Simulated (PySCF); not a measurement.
# CH7Ge2NO: core binding energies at several levels of theory, part 2 of 3

PySCF 2.14.0. Atoms count from 0. Earlier steps stand in the parts before.

**6. Core-electron binding energies: PBE, X2C**

The job: settings as JSON, then the geometry in Å.

```
{"job": {"kind": "xps", "xc": "PBE"}, "charge": 0, "multiplicity": 1}
O      2.806037     1.340038    -0.806701
C      1.910180     1.011823    -0.076677
Ge     1.106779    -0.820924    -0.134236
N     -0.563514    -0.725340     0.612725
Ge    -1.963613     0.269205    -0.035904
H      1.492160     1.731654     0.684310
H      1.110008    -1.285575    -1.605783
H      1.943437    -1.780738     0.733423
H     -0.801183    -1.464985     1.265897
H     -2.923945    -0.560521    -0.917045
H     -2.753110     0.877342     1.139309
H     -1.315377     1.380216    -0.883698
```

Method: delta-SCF UKS PBE, pcX-2 on the ionised atom, pcseg-1 elsewhere, spin-free X2C.

What it wrote:

```text
ground state, core basis on atom 0 (O), 162 functions
  cycle   1  E = -4359.36968538  |g| = 9.26e-01
  cycle   2  E = -4358.02016925  |g| = 2.59e+00
  cycle   3  E = -4359.51588094  |g| = 3.05e-01
  cycle   4  E = -4359.52128283  |g| = 2.69e-01
  cycle   5  E = -4359.53637349  |g| = 4.71e-02
  cycle   6  E = -4359.53689132  |g| = 1.61e-02
  cycle   7  E = -4359.53697131  |g| = 2.96e-03
  cycle   8  E = -4359.53697603  |g| = 7.62e-04
  cycle   9  E = -4359.53697539  |g| = 1.58e-04
  E(ground) = -4359.54520487 Eh
hole in O 1s of atom 0
  cycle   1  E = -4338.95355664  |g| = 2.24e+00
  cycle   2  E = -4336.91287355  |g| = 2.74e+00
  cycle   3  E = -4338.91325588  |g| = 1.25e+00
  cycle   4  E = -4338.48431040  |g| = 1.22e+00
  cycle   5  E = -4339.61507385  |g| = 5.31e-01
  cycle   6  E = -4339.77457873  |g| = 1.62e-01
  cycle   7  E = -4338.92856876  |g| = 8.78e-01
  cycle   8  E = -4339.65716563  |g| = 4.14e-01
  cycle   9  E = -4339.68576291  |g| = 3.51e-01
  cycle  10  E = -4339.78323669  |g| = 1.15e-01
  cycle  11  E = -4339.79251135  |g| = 3.40e-02
  cycle  12  E = -4339.79117461  |g| = 5.40e-02
  cycle  13  E = -4339.79283110  |g| = 2.53e-02
  cycle  14  E = -4339.79008667  |g| = 6.44e-02
  cycle  15  E = -4339.79249331  |g| = 3.37e-02
  cycle  16  E = -4339.79335551  |g| = 8.41e-03
  cycle  17  E = -4339.79341422  |g| = 1.43e-03
  cycle  18  E = -4339.79341344  |g| = 1.09e-03
  cycle  19  E = -4339.79341299  |g| = 9.55e-04
  cycle  20  E = -4339.79341488  |g| = 4.25e-04
  E(ion) = -4339.80168561 Eh   <S^2> = 1.0420   hole on atom = 1.000   binding energy = 537.249 eV
ground state, core basis on atom 1 (C), 162 functions
  cycle   1  E = -4359.51264495  |g| = 9.85e-02
  cycle   2  E = -4359.50518358  |g| = 2.06e-01
  cycle   3  E = -4359.51312465  |g| = 4.52e-02
  cycle   4  E = -4359.51351570  |g| = 8.52e-03
  cycle   5  E = -4359.51353326  |g| = 1.96e-03
  cycle   6  E = -4359.51353445  |g| = 6.52e-04
  cycle   7  E = -4359.51353642  |g| = 1.18e-04
  E(ground) = -4359.52169560 Eh
hole in C 1s of atom 1
  cycle   1  E = -4348.21516814  |g| = 1.51e+00
  cycle   2  E = -4345.45633564  |g| = 2.56e+00
  cycle   3  E = -4348.11513773  |g| = 1.11e+00
  cycle   4  E = -4347.40029741  |g| = 1.32e+00
  cycle   5  E = -4348.63063701  |g| = 5.04e-01
  cycle   6  E = -4348.67976568  |g| = 4.48e-01
  cycle   7  E = -4348.61183886  |g| = 4.45e-01
  cycle   8  E = -4348.75706955  |g| = 1.70e-01
  cycle   9  E = -4348.61544167  |g| = 4.40e-01
  cycle  10  E = -4348.62297654  |g| = 4.28e-01
  cycle  11  E = -4348.61832292  |g| = 4.37e-01
  cycle  12  E = -4348.62648440  |g| = 4.28e-01
  cycle  13  E = -4348.62810084  |g| = 4.25e-01
  cycle  14  E = -4348.61709369  |g| = 4.44e-01
  cycle  15  E = -4348.61888034  |g| = 4.39e-01
  cycle  16  E = -4348.65379158  |g| = 3.91e-01
  cycle  17  E = -4348.66981720  |g| = 3.70e-01
  cycle  18  E = -4348.64979359  |g| = 3.93e-01
  cycle  19  E = -4348.37373606  |g| = 8.27e-01
  cycle  20  E = -4348.67643338  |g| = 3.95e-01
  cycle  21  E = -4348.73880745  |g| = 2.46e-01
  cycle  22  E = -4348.63279183  |g| = 4.15e-01
  cycle  23  E = -4348.62580444  |g| = 4.31e-01
  cycle  24  E = -4348.62294884  |g| = 4.35e-01
  cycle  25  E = -4348.62157286  |g| = 4.36e-01
  cycle  26  E = -4348.61798776  |g| = 4.43e-01
  cycle  27  E = -4348.62488237  |g| = 4.32e-01
  cycle  28  E = -4348.76917591  |g| = 1.52e-01
  cycle  29  E = -4348.65102142  |g| = 3.89e-01
  cycle  30  E = -4348.65947114  |g| = 3.79e-01
  cycle  31  E = -4348.77173740  |g| = 1.23e-01
  cycle  32  E = -4348.73801486  |g| = 2.45e-01
  cycle  33  E = -4348.69735832  |g| = 3.24e-01
  cycle  34  E = -4348.70809905  |g| = 3.05e-01
  cycle  35  E = -4348.73702479  |g| = 2.48e-01
  cycle  36  E = -4348.74580860  |g| = 2.26e-01
  cycle  37  E = -4348.76231393  |g| = 1.73e-01
  cycle  38  E = -4348.76626982  |g| = 1.58e-01
  cycle  39  E = -4348.76375086  |g| = 1.68e-01
  cycle  40  E = -4348.76432376  |g| = 1.66e-01
  cycle  41  E = -4348.75996419  |g| = 1.81e-01
  cycle  42  E = -4348.77971635  |g| = 8.18e-02
  cycle  43  E = -4348.78369874  |g| = 4.30e-02
  cycle  44  E = -4348.78492354  |g| = 1.57e-02
  cycle  45  E = -4348.78509779  |g| = 4.08e-03
  cycle  46  E = -4348.78510767  |g| = 1.79e-03
  cycle  47  E = -4348.78510743  |g| = 2.10e-03
  cycle  48  E = -4348.78511087  |g| = 9.43e-04
  cycle  49  E = -4348.78510756  |g| = 9.22e-04
  cycle  50  E = -4348.78510827  |g| = 2.80e-04
  E(ion) = -4348.79340809 Eh   <S^2> = 1.1025   hole on atom = 1.000   binding energy = 291.932 eV
ground state, core basis on atom 3 (N), 162 functions
  cycle   1  E = -4359.52324200  |g| = 9.58e-02
  cycle   2  E = -4359.52159893  |g| = 9.60e-02
  cycle   3  E = -4359.52211860  |g| = 8.36e-02
  cycle   4  E = -4359.52345719  |g| = 2.20e-02
  cycle   5  E = -4359.52356065  |g| = 2.70e-03
  cycle   6  E = -4359.52356272  |g| = 4.90e-04
  E(ground) = -4359.53185975 Eh
hole in N 1s of atom 3
  cycle   1  E = -4343.98049054  |g| = 1.90e+00
  cycle   2  E = -4340.53367276  |g| = 2.98e+00
  cycle   3  E = -4343.23232930  |g| = 1.48e+00
  cycle   4  E = -4344.57715438  |g| = 5.05e-01
  cycle   5  E = -4344.67800367  |g| = 2.62e-01
  cycle   6  E = -4344.69364829  |g| = 1.91e-01
  cycle   7  E = -4344.70774214  |g| = 4.52e-02
  cycle   8  E = -4344.70879778  |g| = 8.57e-03
  cycle   9  E = -4344.70884563  |g| = 2.14e-03
  cycle  10  E = -4344.70885059  |g| = 9.97e-04
  cycle  11  E = -4344.70884829  |g| = 2.84e-04
  E(ion) = -4344.71711520 Eh   <S^2> = 0.7602   hole on atom = 1.000   binding energy = 403.130 eV
```

Run time: 25 s. Hardware: 1 thread of Arm Neoverse V1, shared host; peak memory 0.52 GiB.

The holes in one table. −ε is the ground-state orbital energy:

| hole | stands for | environment | ΔSCF (eV) | −ε (eV) | ⟨S²⟩ |
| --- | --- | --- | --- | --- | --- |
| O1s on O0 | O0 | carbonyl oxygen | 537.25 (doubtful) | 511.1 | 1.042 |
| C1s on C1 | C1 | carbonyl carbon | 291.93 (doubtful) | 271.6 | 1.102 |
| N1s on N3 | N3 | nitrogen bonded to 2 Ge, H | 403.13 | 380.5 | 0.760 |

Doubtful: the ion did not converge, its hole moved, or its ⟨S²⟩ is well above 0.75.

**7. Core-electron binding energies: HF, X2C**

Same as in step 6 but for these lines:

```diff
@@ -1,2 +1,2 @@
-{"job": {"kind": "xps", "xc": "PBE"}, "charge": 0, "multiplicity": 1}
+{"job": {"kind": "xps", "xc": "HF"}, "charge": 0, "multiplicity": 1}
 O      2.806037     1.340038    -0.806701
```

Method: delta-SCF UKS HF, pcX-2 on the ionised atom, pcseg-1 elsewhere, spin-free X2C.

What it wrote:

```text
ground state, core basis on atom 0 (O), 162 functions
  cycle   1  E = -4355.82680878  |g| = 7.32e-01
  cycle   2  E = -4355.89689335  |g| = 6.15e-01
  cycle   3  E = -4355.96320580  |g| = 6.32e-02
  cycle   4  E = -4355.96512028  |g| = 2.44e-02
  cycle   5  E = -4355.96538552  |g| = 1.02e-02
  cycle   6  E = -4355.96544885  |g| = 5.57e-03
  cycle   7  E = -4355.96546739  |g| = 1.78e-03
  cycle   8  E = -4355.96546910  |g| = 4.08e-04
  E(ground) = -4355.96546910 Eh
hole in O 1s of atom 0
  cycle   1  E = -4335.37851076  |g| = 2.19e+00
  cycle   2  E = -4335.88966886  |g| = 1.22e+00
  cycle   3  E = -4336.20790805  |g| = 1.18e-01
  cycle   4  E = -4336.21339229  |g| = 3.21e-02
  cycle   5  E = -4336.21415701  |g| = 1.55e-02
  cycle   6  E = -4336.21450231  |g| = 5.65e-03
  cycle   7  E = -4336.21454617  |g| = 3.24e-03
  cycle   8  E = -4336.21456049  |g| = 1.64e-03
  cycle   9  E = -4336.21456629  |g| = 4.42e-04
  E(ion) = -4336.21456629 Eh   <S^2> = 0.7750   hole on atom = 1.000   binding energy = 537.449 eV
ground state, core basis on atom 1 (C), 162 functions
  cycle   1  E = -4355.94293836  |g| = 4.63e-02
  cycle   2  E = -4355.94314601  |g| = 3.08e-02
  cycle   3  E = -4355.94331096  |g| = 4.65e-03
  cycle   4  E = -4355.94331624  |g| = 5.25e-04
  cycle   5  E = -4355.94331642  |g| = 2.14e-04
  E(ground) = -4355.94331642 Eh
hole in C 1s of atom 1
  cycle   1  E = -4344.60845153  |g| = 1.48e+00
  cycle   2  E = -4344.87308922  |g| = 9.47e-01
  cycle   3  E = -4345.14161717  |g| = 2.38e-01
  cycle   4  E = -4345.16254573  |g| = 6.97e-02
  cycle   5  E = -4345.16551495  |g| = 2.97e-02
  cycle   6  E = -4345.16794428  |g| = 2.87e-02
  cycle   7  E = -4345.16859770  |g| = 2.90e-02
  cycle   8  E = -4345.16452602  |g| = 2.51e-02
  cycle   9  E = -4345.15832120  |g| = 1.54e-02
  cycle  10  E = -4345.15790481  |g| = 8.38e-03
[... 30 cycles left out ...]
  cycle  41  E = -4345.15473129  |g| = 1.56e-02
  cycle  42  E = -4345.15766675  |g| = 5.49e-03
  cycle  43  E = -4345.15743825  |g| = 5.42e-03
  cycle  44  E = -4345.15735112  |g| = 5.50e-03
  cycle  45  E = -4345.15734256  |g| = 5.47e-03
  cycle  46  E = -4345.15808494  |g| = 6.54e-03
  cycle  47  E = -4345.15706697  |g| = 5.81e-03
  cycle  48  E = -4345.15708455  |g| = 5.79e-03
  cycle  49  E = -4345.15710200  |g| = 5.72e-03
  cycle  50  E = -4345.15726468  |g| = 5.48e-03
hole again with damping 0.5
  cycle   1  E = -4344.60845153  |g| = 1.48e+00
  cycle   2  E = -4344.87308922  |g| = 9.47e-01
  cycle   3  E = -4345.15693434  |g| = 1.16e-01
  cycle   4  E = -4345.16208394  |g| = 5.52e-02
  cycle   5  E = -4345.16374359  |g| = 3.84e-02
  cycle   6  E = -4345.16590916  |g| = 2.93e-02
  cycle   7  E = -4345.16803804  |g| = 2.89e-02
  cycle   8  E = -4345.16940339  |g| = 2.96e-02
  cycle   9  E = -4345.16299020  |g| = 2.34e-02
  cycle  10  E = -4345.15837416  |g| = 1.57e-02
[... 60 cycles left out ...]
  cycle  71  E = -4345.15706855  |g| = 5.91e-03
  cycle  72  E = -4345.15708422  |g| = 5.92e-03
  cycle  73  E = -4345.15675277  |g| = 6.76e-03
  cycle  74  E = -4345.15680554  |g| = 6.52e-03
  cycle  75  E = -4345.15780583  |g| = 5.86e-03
  cycle  76  E = -4345.15628276  |g| = 8.65e-03
  cycle  77  E = -4345.15703892  |g| = 5.98e-03
  cycle  78  E = -4345.15658012  |g| = 7.54e-03
  cycle  79  E = -4345.15785556  |g| = 5.90e-03
  cycle  80  E = -4345.15675001  |g| = 6.68e-03
hole again, all orbitals by overlap
  cycle   1  E = -4344.60845153  |g| = 1.48e+00
  cycle   2  E = -4344.87308922  |g| = 9.47e-01
  cycle   3  E = -4345.15693434  |g| = 1.16e-01
  cycle   4  E = -4345.16208394  |g| = 5.52e-02
  cycle   5  E = -4345.16374359  |g| = 3.84e-02
  cycle   6  E = -4345.16590916  |g| = 2.93e-02
  cycle   7  E = -4345.16803804  |g| = 2.89e-02
  cycle   8  E = -4345.16940339  |g| = 2.96e-02
  cycle   9  E = -4345.16299020  |g| = 2.34e-02
  cycle  10  E = -4345.15837416  |g| = 1.57e-02
[... 60 cycles left out ...]
  cycle  71  E = -4345.15706855  |g| = 5.91e-03
  cycle  72  E = -4345.15708422  |g| = 5.92e-03
  cycle  73  E = -4345.15675277  |g| = 6.76e-03
  cycle  74  E = -4345.15680554  |g| = 6.52e-03
  cycle  75  E = -4345.15780583  |g| = 5.86e-03
  cycle  76  E = -4345.15628276  |g| = 8.65e-03
  cycle  77  E = -4345.15703892  |g| = 5.98e-03
  cycle  78  E = -4345.15658012  |g| = 7.54e-03
  cycle  79  E = -4345.15785556  |g| = 5.90e-03
  cycle  80  E = -4345.15675001  |g| = 6.68e-03
  E(ion) = -4345.15675001 Eh   <S^2> = 1.0007   hole on atom = 1.000   binding energy = 293.517 eV
ground state, core basis on atom 3 (N), 162 functions
  cycle   1  E = -4355.95336307  |g| = 3.89e-02
  cycle   2  E = -4355.95359756  |g| = 1.04e-02
  cycle   3  E = -4355.95361954  |g| = 5.38e-03
  cycle   4  E = -4355.95362631  |g| = 1.03e-03
  cycle   5  E = -4355.95362675  |g| = 3.79e-04
  E(ground) = -4355.95362675 Eh
hole in N 1s of atom 3
  cycle   1  E = -4340.39618597  |g| = 1.85e+00
  cycle   2  E = -4340.77523889  |g| = 1.11e+00
  cycle   3  E = -4341.11529269  |g| = 1.18e-01
  cycle   4  E = -4341.12023401  |g| = 2.69e-02
  cycle   5  E = -4341.12073564  |g| = 1.75e-02
  cycle   6  E = -4341.12105925  |g| = 8.10e-03
  cycle   7  E = -4341.12117513  |g| = 2.24e-03
  cycle   8  E = -4341.12118340  |g| = 6.99e-04
  cycle   9  E = -4341.12118412  |g| = 2.95e-04
  E(ion) = -4341.12118412 Eh   <S^2> = 0.7806   hole on atom = 1.000   binding energy = 403.611 eV
```

Run time: 2.3 min. Hardware: 1 thread of Arm Neoverse V1, shared host; peak memory 0.69 GiB.

Why it failed: The run did not converge. Numbers from the part that failed are no properties of the molecule.

**8. X-ray photoelectron lines: SCAN, X2C**

Same as in step 7 but for these lines:

```diff
@@ -1,2 +1,2 @@
-{"job": {"kind": "xps", "xc": "HF"}, "charge": 0, "multiplicity": 1}
+{"job": {"kind": "xps", "basis": "pcX-1"}, "charge": 0, "multiplicity": 1}
 O      2.806037     1.340038    -0.806701
```

Method: delta-SCF UKS SCAN, pcX-1 on the ionised atom, pcseg-1 elsewhere, spin-free X2C.

What it wrote:

```text
ground state, core basis on atom 0 (O), 141 functions
  cycle   1  E = -4360.01619624  |g| = 8.72e-01
  cycle   2  E = -4359.14115114  |g| = 2.18e+00
  cycle   3  E = -4360.14685532  |g| = 2.70e-01
  cycle   4  E = -4360.15584443  |g| = 1.73e-01
  cycle   5  E = -4360.16243971  |g| = 3.53e-02
  cycle   6  E = -4360.16275122  |g| = 1.08e-02
  cycle   7  E = -4360.16278268  |g| = 3.13e-03
  cycle   8  E = -4360.16278834  |g| = 8.96e-04
  cycle   9  E = -4360.16278894  |g| = 1.34e-04
  E(ground) = -4360.43243104 Eh
hole in O 1s of atom 0
  cycle   1  E = -4339.55273268  |g| = 2.21e+00
  cycle   2  E = -4337.92045290  |g| = 2.45e+00
  cycle   3  E = -4339.59007933  |g| = 1.17e+00
  cycle   4  E = -4340.26309149  |g| = 5.09e-01
  cycle   5  E = -4340.34333326  |g| = 2.50e-01
  cycle   6  E = -4340.32570540  |g| = 2.78e-01
  cycle   7  E = -4340.37004711  |g| = 1.03e-01
  cycle   8  E = -4340.26651505  |g| = 3.70e-01
  cycle   9  E = -4340.28798053  |g| = 3.38e-01
  cycle  10  E = -4340.28859440  |g| = 3.35e-01
  cycle  11  E = -4340.28458697  |g| = 3.42e-01
  cycle  12  E = -4340.32029383  |g| = 2.74e-01
  cycle  13  E = -4340.34288978  |g| = 2.18e-01
  cycle  14  E = -4340.37455447  |g| = 8.52e-02
  cycle  15  E = -4340.37991958  |g| = 2.89e-02
  cycle  16  E = -4340.38046734  |g| = 9.20e-03
  cycle  17  E = -4340.38048396  |g| = 1.09e-02
  cycle  18  E = -4340.38045941  |g| = 1.22e-02
  cycle  19  E = -4340.38048933  |g| = 1.03e-02
  cycle  20  E = -4340.38050076  |g| = 9.21e-03
  cycle  21  E = -4340.38055893  |g| = 2.93e-03
  cycle  22  E = -4340.38056366  |g| = 1.71e-03
  cycle  23  E = -4340.38056282  |g| = 1.59e-03
  cycle  24  E = -4340.38056496  |g| = 2.12e-04
  E(ion) = -4340.65184216 Eh   <S^2> = 1.0617   hole on atom = 1.000   binding energy = 538.257 eV
ground state, core basis on atom 1 (C), 141 functions
  cycle   1  E = -4360.16070315  |g| = 3.38e-02
  cycle   2  E = -4360.16037615  |g| = 4.86e-02
  cycle   3  E = -4360.16087894  |g| = 1.73e-02
  cycle   4  E = -4360.16093370  |g| = 6.45e-03
  cycle   5  E = -4360.16093647  |g| = 1.33e-03
  cycle   6  E = -4360.16093692  |g| = 4.20e-04
  E(ground) = -4360.43276777 Eh
hole in C 1s of atom 1
  cycle   1  E = -4348.82435401  |g| = 1.49e+00
  cycle   2  E = -4346.49937561  |g| = 2.31e+00
  cycle   3  E = -4348.75335231  |g| = 1.08e+00
  cycle   4  E = -4349.12865489  |g| = 7.53e-01
  cycle   5  E = -4349.32861495  |g| = 3.32e-01
  cycle   6  E = -4349.24515034  |g| = 4.25e-01
  cycle   7  E = -4349.36866455  |g| = 1.75e-01
  cycle   8  E = -4349.28759725  |g| = 3.71e-01
  cycle   9  E = -4349.28935447  |g| = 3.62e-01
  cycle  10  E = -4349.28933437  |g| = 3.62e-01
  cycle  11  E = -4349.29244216  |g| = 3.57e-01
  cycle  12  E = -4349.30160370  |g| = 3.43e-01
  cycle  13  E = -4349.29571696  |g| = 3.53e-01
  cycle  14  E = -4349.39443434  |g| = 2.04e-02
  cycle  15  E = -4349.38876139  |g| = 9.04e-02
  cycle  16  E = -4349.38155590  |g| = 1.27e-01
  cycle  17  E = -4349.38384480  |g| = 1.14e-01
  cycle  18  E = -4349.38961032  |g| = 8.04e-02
  cycle  19  E = -4349.39441960  |g| = 2.65e-02
  cycle  20  E = -4349.39466436  |g| = 1.97e-02
  cycle  21  E = -4349.39417596  |g| = 3.27e-02
  cycle  22  E = -4349.39175699  |g| = 6.68e-02
  cycle  23  E = -4349.39151290  |g| = 6.95e-02
  cycle  24  E = -4349.39081229  |g| = 7.58e-02
  cycle  25  E = -4349.39291191  |g| = 5.29e-02
  cycle  26  E = -4349.39394008  |g| = 3.70e-02
  cycle  27  E = -4349.39440902  |g| = 2.69e-02
  cycle  28  E = -4349.39482777  |g| = 1.22e-02
  cycle  29  E = -4349.39486119  |g| = 1.02e-02
  cycle  30  E = -4349.39493395  |g| = 2.69e-03
  cycle  31  E = -4349.39493477  |g| = 2.68e-03
  cycle  32  E = -4349.39494000  |g| = 6.94e-04
  cycle  33  E = -4349.39494236  |g| = 5.63e-05
  E(ion) = -4349.66527747 Eh   <S^2> = 1.1571   hole on atom = 1.000   binding energy = 292.998 eV
ground state, core basis on atom 3 (N), 141 functions
  cycle   1  E = -4360.16317454  |g| = 5.59e-02
  cycle   2  E = -4360.16104685  |g| = 1.12e-01
  cycle   3  E = -4360.16378129  |g| = 1.66e-02
  cycle   4  E = -4360.16382467  |g| = 8.64e-03
  cycle   5  E = -4360.16383828  |g| = 3.71e-03
  cycle   6  E = -4360.16384164  |g| = 3.08e-04
  E(ground) = -4360.43356403 Eh
hole in N 1s of atom 3
  cycle   1  E = -4344.58661920  |g| = 1.87e+00
  cycle   2  E = -4342.20933549  |g| = 2.64e+00
  cycle   3  E = -4344.80853399  |g| = 1.02e+00
  cycle   4  E = -4345.12737177  |g| = 6.75e-01
  cycle   5  E = -4345.27605301  |g| = 2.81e-01
  cycle   6  E = -4345.31112435  |g| = 6.41e-02
  cycle   7  E = -4345.31343454  |g| = 1.50e-02
  cycle   8  E = -4345.31355669  |g| = 3.84e-03
  cycle   9  E = -4345.31356567  |g| = 1.61e-03
  cycle  10  E = -4345.31356493  |g| = 3.46e-04
  E(ion) = -4345.58360399 Eh   <S^2> = 0.7672   hole on atom = 1.000   binding energy = 404.088 eV
```

It took 31 s on 1 thread of Arm Neoverse V1, shared host; peak memory 0.43 GiB.

The holes in one table. −ε is the ground-state orbital energy:

| hole | stands for | environment | ΔSCF (eV) | −ε (eV) | ⟨S²⟩ |
| --- | --- | --- | --- | --- | --- |
| O1s on O0 | O0 | carbonyl oxygen | 538.26 (doubtful) | 516.8 | 1.062 |
| C1s on C1 | C1 | carbonyl carbon | 293.00 (doubtful) | 276.1 | 1.157 |
| N1s on N3 | N3 | nitrogen bonded to 2 Ge, H | 404.09 | 385.7 | 0.767 |

Doubtful: the ion did not converge, its hole moved, or its ⟨S²⟩ is well above 0.75.

(Continued in part 3 of 3.)
